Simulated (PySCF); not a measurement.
# C2H7BBrS− (SMILES CSC[BH2-]Br) at 6 levels

Wanted: a comparison of 6 runs (HF/STO-3G, HF/3-21G, B3LYP/6-31G*, PBE0/def2-SVP, B2PLYP/def2-SVPD, BP86/def2-SVPD) of C2H7BBrS−. Input form: a Python script.

The calculation is run with PySCF 2.14.0.

## (1) The structure to begin with

C2H7BBrS−: 12 atoms, total charge -1, spin state singlet. SMILES: `CSC[BH2-]Br`. The shape is that of a GFN2-xTB optimisation. This is one conformer, not always the lowest.

Bond lengths: C1–S2 1.814 Å, S2–C3 1.829 Å, C3–B4 1.636 Å, B4–Br5 2.037 Å, C1–H6 1.088 Å, C1–H7 1.085 Å, C1–H8 1.086 Å, C3–H9 1.094 Å, C3–H10 1.097 Å, B4–H11 1.208 Å, B4–H12 1.204 Å. Some angles: C1–S2–C3 101.0°, S2–C3–B4 115.8°, C3–B4–Br5 104.9°, S2–C1–H6 109.3°, S2–C1–H7 108.9°, S2–C1–H8 107.4°, S2–C3–H9 102.5°, S2–C3–H10 105.7°, B4–C3–H9 111.5°, B4–C3–H10 113.3°.

## (2) Energy and forces at HF/STO-3G (run 1)

Input file geometry.xyz:

```xyz
12

C     -1.267020     0.975940     1.062480
S      0.361240     1.562650     0.518610
C      0.769240     0.324810    -0.764020
B      0.656370    -1.241020    -0.302970
Br     1.452280    -2.302310    -1.848140
H     -1.952830     0.987950     0.218440
H     -1.165440    -0.033370     1.448310
H     -1.613830     1.651620     1.839410
H      1.796090     0.591690    -1.031290
H      0.135660     0.570220    -1.625830
H     -0.487990    -1.611400    -0.191330
H      1.316230    -1.476790     0.676330
```

Input file input.py:

```python
import pyscf.grad
from pyscf import gto, scf

molecule = gto.M(
    atom='geometry.xyz',
    spin=0,
    basis='sto-3g',
    charge=-1,
    max_memory=1860,
    verbose=4,
)

myscf = scf.RHF(molecule)
myscf.conv_tol = 1e-10
myscf.kernel()
if not myscf.converged:
    myscf = myscf.newton().run(myscf.mo_coeff, myscf.mo_occ)

e_final = myscf.e_tot
print('E(%s) = %.9f' % ('HF', e_final))
grad = myscf.Gradients().kernel()
dip = myscf.dip_moment()
pop, q = myscf.mulliken_pop()
```

Command:

```
$ OMP_NUM_THREADS=1 python input.py
```

Output:

```text
PySCF version 2.14.0

[... 66 lines left out ...]
converged SCF energy = -3041.07702785067
[... 13 lines left out ...]
WARN: System has nonzero charge -1; the dipole moment is origin-dependent.
[... 2 lines left out ...]
Dipole moment(X, Y, Z, Debye): -4.47779,  5.82180,  3.41551
[... 23 lines left out ...]
pop of  3 B 2py           0.63305
pop of  3 B 2pz           0.65330
pop of  4 Br 1s           2.00000
pop of  4 Br 2s           1.99981
pop of  4 Br 3s           1.99955
pop of  4 Br 4s           1.95066
pop of  4 Br 2px          1.99997
pop of  4 Br 2py          1.99995
pop of  4 Br 2pz          1.99990
pop of  4 Br 3px          1.99851
pop of  4 Br 3py          1.99748
pop of  4 Br 3pz          1.99485
pop of  4 Br 4px          1.91791
pop of  4 Br 4py          1.85950
pop of  4 Br 4pz          1.71176
pop of  4 Br 3dxy         1.99986
pop of  4 Br 3dyz         1.99951
pop of  4 Br 3dz^2        1.99982
pop of  4 Br 3dxz         1.99971
pop of  4 Br 3dx2-y2      1.99997
pop of  5 H 1s            0.95566
pop of  6 H 1s            0.92932
pop of  7 H 1s            0.96748
pop of  8 H 1s            0.98597
pop of  9 H 1s            0.99534
pop of  10 H 1s           1.16548
pop of  11 H 1s           1.16255
 ** Mulliken atomic charges  **
charge of    0C =     -0.26891
charge of    1S =      0.05108
charge of    2C =     -0.25477
charge of    3B =      0.06314
charge of    4Br =     -0.42872
charge of    5H =      0.04434
charge of    6H =      0.07068
charge of    7H =      0.03252
charge of    8H =      0.01403
charge of    9H =      0.00466
charge of   10H =     -0.16548
charge of   11H =     -0.16255
```

Run time: 4.5 s. Hardware: 1 thread of Intel Xeon at 2.70GHz, shared host; peak memory 0.12 GiB.

## (3) Energy and forces at HF/3-21G (run 2)

Input file calc.py:

```python
import pyscf.grad
from pyscf import gto

system = gto.Mole()
system.atom = '''
C   -1.267020   0.975940   1.062480
S    0.361240   1.562650   0.518610
C    0.769240   0.324810  -0.764020
B    0.656370  -1.241020  -0.302970
Br   1.452280  -2.302310  -1.848140
H   -1.952830   0.987950   0.218440
H   -1.165440  -0.033370   1.448310
H   -1.613830   1.651620   1.839410
H    1.796090   0.591690  -1.031290
H    0.135660   0.570220  -1.625830
H   -0.487990  -1.611400  -0.191330
H    1.316230  -1.476790   0.676330
'''
system.verbose = 4
system.max_memory = 1860
system.spin = 0
system.basis = '3-21g'
system.charge = -1
system.build()

hf = system.RHF()
hf.conv_tol = 1e-10
hf.kernel()
if not hf.converged:
    hf = hf.newton().run(hf.mo_coeff, hf.mo_occ)

e_tot = hf.e_tot
print(f'total energy: {e_tot:.8f} hartree')
grad = hf.Gradients().kernel()
dip = hf.dip_moment()
pop, q = hf.mulliken_pop()
```

Command:

```
$ OMP_NUM_THREADS=1 python calc.py
```

Output:

```text
PySCF version 2.14.0

[... 66 lines left out ...]
converged SCF energy = -3059.58114823041
total energy: -3059.58114823 hartree
[... 12 lines left out ...]
WARN: System has nonzero charge -1; the dipole moment is origin-dependent.
[... 2 lines left out ...]
Dipole moment(X, Y, Z, Debye): -5.02923,  4.86757,  3.15782
[... 50 lines left out ...]
pop of  4 Br 3py          1.99132
pop of  4 Br 3pz          1.99071
pop of  4 Br 4px          0.78625
pop of  4 Br 4py          0.77442
pop of  4 Br 4pz          0.74890
pop of  4 Br 5px          1.12303
pop of  4 Br 5py          1.09634
pop of  4 Br 5pz          0.97837
pop of  4 Br 3dxy         1.99940
pop of  4 Br 3dyz         1.99859
pop of  4 Br 3dz^2        1.99919
pop of  4 Br 3dxz         1.99909
pop of  4 Br 3dx2-y2      1.99971
pop of  5 H 1s            0.46934
pop of  5 H 2s            0.32191
pop of  6 H 1s            0.46503
pop of  6 H 2s            0.27716
pop of  7 H 1s            0.47192
pop of  7 H 2s            0.33676
pop of  8 H 1s            0.46586
pop of  8 H 2s            0.33582
pop of  9 H 1s            0.46725
pop of  9 H 2s            0.35219
pop of  10 H 1s           0.45939
pop of  10 H 2s           0.64010
pop of  11 H 1s           0.45877
pop of  11 H 2s           0.62038
 ** Mulliken atomic charges  **
charge of    0C =     -0.86215
charge of    1S =      0.19318
charge of    2C =     -0.87448
charge of    3B =      0.13066
charge of    4Br =     -0.44533
charge of    5H =      0.20875
charge of    6H =      0.25782
charge of    7H =      0.19133
charge of    8H =      0.19832
charge of    9H =      0.18055
charge of   10H =     -0.09949
charge of   11H =     -0.07915
```

Run time: 4.8 s. Hardware: 1 thread of Intel Xeon at 2.70GHz, shared host; peak memory 0.15 GiB.

Run 3 isn't shown in full; the table further down has it.

## (4) Energy and gradient at PBE0/def2-SVP (run 4)

Input file start.xyz:

```xyz
12
C2H7BBrS
C     -1.267020     0.975940     1.062480
S      0.361240     1.562650     0.518610
C      0.769240     0.324810    -0.764020
B      0.656370    -1.241020    -0.302970
Br     1.452280    -2.302310    -1.848140
H     -1.952830     0.987950     0.218440
H     -1.165440    -0.033370     1.448310
H     -1.613830     1.651620     1.839410
H      1.796090     0.591690    -1.031290
H      0.135660     0.570220    -1.625830
H     -0.487990    -1.611400    -0.191330
H      1.316230    -1.476790     0.676330
```

Input file run.py:

```python
import pyscf.grad
from pyscf import gto, dft

system = gto.M(
    atom='start.xyz',
    basis='def2-svp',
    max_memory=1860,
    verbose=4,
    charge=-1,
)

mf = dft.RKS(system, xc='pbe0')
mf.grids.level = 5
mf.conv_tol = 1e-10
mf.kernel()
if not mf.converged:
    mf = mf.newton().run(mf.mo_coeff, mf.mo_occ)

e_final = mf.e_tot
print(f'total energy: {e_final:.8f} hartree')
grad = mf.Gradients().kernel()
dip = mf.dip_moment()
pop, q = mf.mulliken_pop()
```

Command:

```
$ OMP_NUM_THREADS=1 python run.py
```

Output:

```text
PySCF version 2.14.0

[... 81 lines left out ...]
converged SCF energy = -3076.62090478552
total energy: -3076.62090479 hartree
[... 13 lines left out ...]
WARN: System has nonzero charge -1; the dipole moment is origin-dependent.
[... 2 lines left out ...]
Dipole moment(X, Y, Z, Debye): -4.65437,  4.90405,  3.02210
[... 101 lines left out ...]
pop of  6 H 2py           0.01457
pop of  6 H 2pz           0.00569
pop of  7 H 1s            0.74489
pop of  7 H 2s            0.20302
pop of  7 H 2px           0.00532
pop of  7 H 2py           0.00880
pop of  7 H 2pz           0.00990
pop of  8 H 1s            0.73879
pop of  8 H 2s            0.20634
pop of  8 H 2px           0.01333
pop of  8 H 2py           0.00583
pop of  8 H 2pz           0.00523
pop of  9 H 1s            0.74235
pop of  9 H 2s            0.20960
pop of  9 H 2px           0.00808
pop of  9 H 2py           0.00558
pop of  9 H 2pz           0.00988
pop of  10 H 1s           0.74162
pop of  10 H 2s           0.38497
pop of  10 H 2px          0.00759
pop of  10 H 2py          0.00221
pop of  10 H 2pz          0.00178
pop of  11 H 1s           0.73907
pop of  11 H 2s           0.36307
pop of  11 H 2px          0.00389
pop of  11 H 2py          0.00159
pop of  11 H 2pz          0.00614
 ** Mulliken atomic charges  **
charge of    0C =     -0.13868
charge of    1S =     -0.23455
charge of    2C =     -0.15589
charge of    3B =      0.01005
charge of    4Br =     -0.44487
charge of    5H =      0.04819
charge of    6H =      0.08462
charge of    7H =      0.02807
charge of    8H =      0.03048
charge of    9H =      0.02451
charge of   10H =     -0.13817
charge of   11H =     -0.11376
```

It took 81 s on 1 thread of Intel Xeon at 2.70GHz, shared host; peak memory 1.4 GiB.

Run 5 isn't shown in full; the table further down has it.

## (5) Energy and forces at BP86/def2-SVPD (run 6)

start.xyz is that of step 4.

Input file run.py:

```python
from pyscf import gto, dft

mol = gto.Mole()
mol.atom = 'start.xyz'
mol.spin = 0
mol.max_memory = 1860
mol.basis = 'def2-svpd'
mol.verbose = 4
mol.charge = -1
mol.build()

mf = dft.RKS(mol, xc='bp86')
mf.conv_tol = 1e-10
mf.grids.level = 5
mf.kernel()
if not mf.converged:
    mf = mf.newton().run(mf.mo_coeff, mf.mo_occ)

etot = mf.e_tot
print('E = %.10f Eh' % etot)
grad = mf.nuc_grad_method().kernel()
mf.analyze()
```

Command:

```
$ OMP_NUM_THREADS=1 python run.py
```

Output:

```text
PySCF version 2.14.0

[... 100 lines left out ...]
One-electron Energy =                -4995.905922108068808
[... 18 lines left out ...]
MO #14  energy= -6.07494625104636  occ= 2
[... 16 lines left out ...]
MO #31  energy= -0.182871010775836 occ= 2
[... 16 lines left out ...]
MO #48  energy= 0.203170993576718  occ= 0
[... 16 lines left out ...]
MO #65  energy= 0.352364650470102  occ= 0
[... 16 lines left out ...]
MO #82  energy= 0.484740860038096  occ= 0
[... 16 lines left out ...]
MO #99  energy= 0.631165182539094  occ= 0
[... 16 lines left out ...]
MO #116 energy= 0.936962727518862  occ= 0
[... 16 lines left out ...]
MO #133 energy= 1.19589985702447   occ= 0
[... 16 lines left out ...]
MO #150 energy= 1.73964369694525   occ= 0
[... 16 lines left out ...]
MO #167 energy= 2.39007327447953   occ= 0
[... 16 lines left out ...]
MO #184 energy= 3.86904260384327   occ= 0
[... 164 lines left out ...]
pop of  9 H 2px           0.00035
pop of  9 H 2py           0.00050
pop of  9 H 2pz           0.00096
pop of  9 H 3px           0.00036
pop of  9 H 3py           0.00060
pop of  9 H 3pz           0.00067
pop of  10 H 1s           1.04786
pop of  10 H 2s           0.00269
pop of  10 H 2px          0.00030
pop of  10 H 2py          0.00029
pop of  10 H 2pz          0.00029
pop of  10 H 3px          0.00142
pop of  10 H 3py          0.00059
pop of  10 H 3pz          0.00052
pop of  11 H 1s           1.03867
pop of  11 H 2s           0.00311
pop of  11 H 2px          0.00023
pop of  11 H 2py          0.00042
pop of  11 H 2pz          0.00040
pop of  11 H 3px          0.00065
pop of  11 H 3py          0.00073
pop of  11 H 3pz          0.00132
 ** Mulliken atomic charges  **
charge of    0C =     -0.37352
charge of    1S =     -0.04140
charge of    2C =     -0.31478
charge of    3B =     -0.30472
charge of    4Br =     -0.36653
charge of    5H =      0.09929
charge of    6H =      0.12273
charge of    7H =      0.10042
charge of    8H =      0.09834
charge of    9H =      0.07965
charge of   10H =     -0.05397
charge of   11H =     -0.04553

WARN: System has nonzero charge -1; the dipole moment is origin-dependent.
Location of origin: [0. 0. 0.]

Dipole moment(X, Y, Z, Debye): -4.86762,  4.72674,  3.24328
```

Run time: 2.4 min. Hardware: 1 thread of Intel Xeon at 2.70GHz, shared host; peak memory 2.6 GiB.

## (6) The series

| run | level | integration grid | task | energy (Eh) | HOMO energy (eV) | LUMO energy (eV) | HOMO–LUMO gap (eV) | wall time |
| --- | --- | --- | --- | --- | --- | --- | --- | --- |
| 1 | HF/STO-3G | – | gradient | -3041.077028 | -1.14 | 17.13 | 18.27 | 4.5 s |
| 2 | HF/3-21G | – | gradient | -3059.581148 | -4.42 | 9.90 | 14.32 | 4.8 s |
| 3 | B3LYP/6-31G* (spherical functions) | 5 | gradient | -3077.428901 | -1.37 | 5.34 | 6.71 | 67 s |
| 4 | PBE0/def2-SVP | 5 | gradient | -3076.620905 | -1.53 | 5.48 | 7.01 | 81 s |
| 5 | B2PLYP/def2-SVPD | 5 | energy | -3076.552315 | -3.00 | 4.33 | 7.33 | 80 s |
| 6 | BP86/def2-SVPD | 5 | gradient | -3077.528349 | -0.90 | 3.28 | 4.18 | 2.4 min |

## (7) What came out

| quantity | value |
| --- | --- |
| run 6: total energy | -3077.52835 Eh |
| run 6: HOMO energy | -0.90 eV |
| run 6: LUMO energy | 3.28 eV |
| run 6: HOMO–LUMO gap (to an unbound level, set by the basis) | 4.18 eV |
| run 6: largest force on an atom | 1.214 eV/Å |

In words: The HOMO–LUMO gap runs from 4.18 eV (BP86/def2-SVPD) to 18.27 eV (HF/STO-3G). The two ends differ in method and basis. The empty levels of an anion lie above zero and hang on the basis. Totals of different functionals can't be ranked against each other. In run 1 the basis is minimal, so the values are rough. All runs together took 6.3 min, the longest 2.4 min.
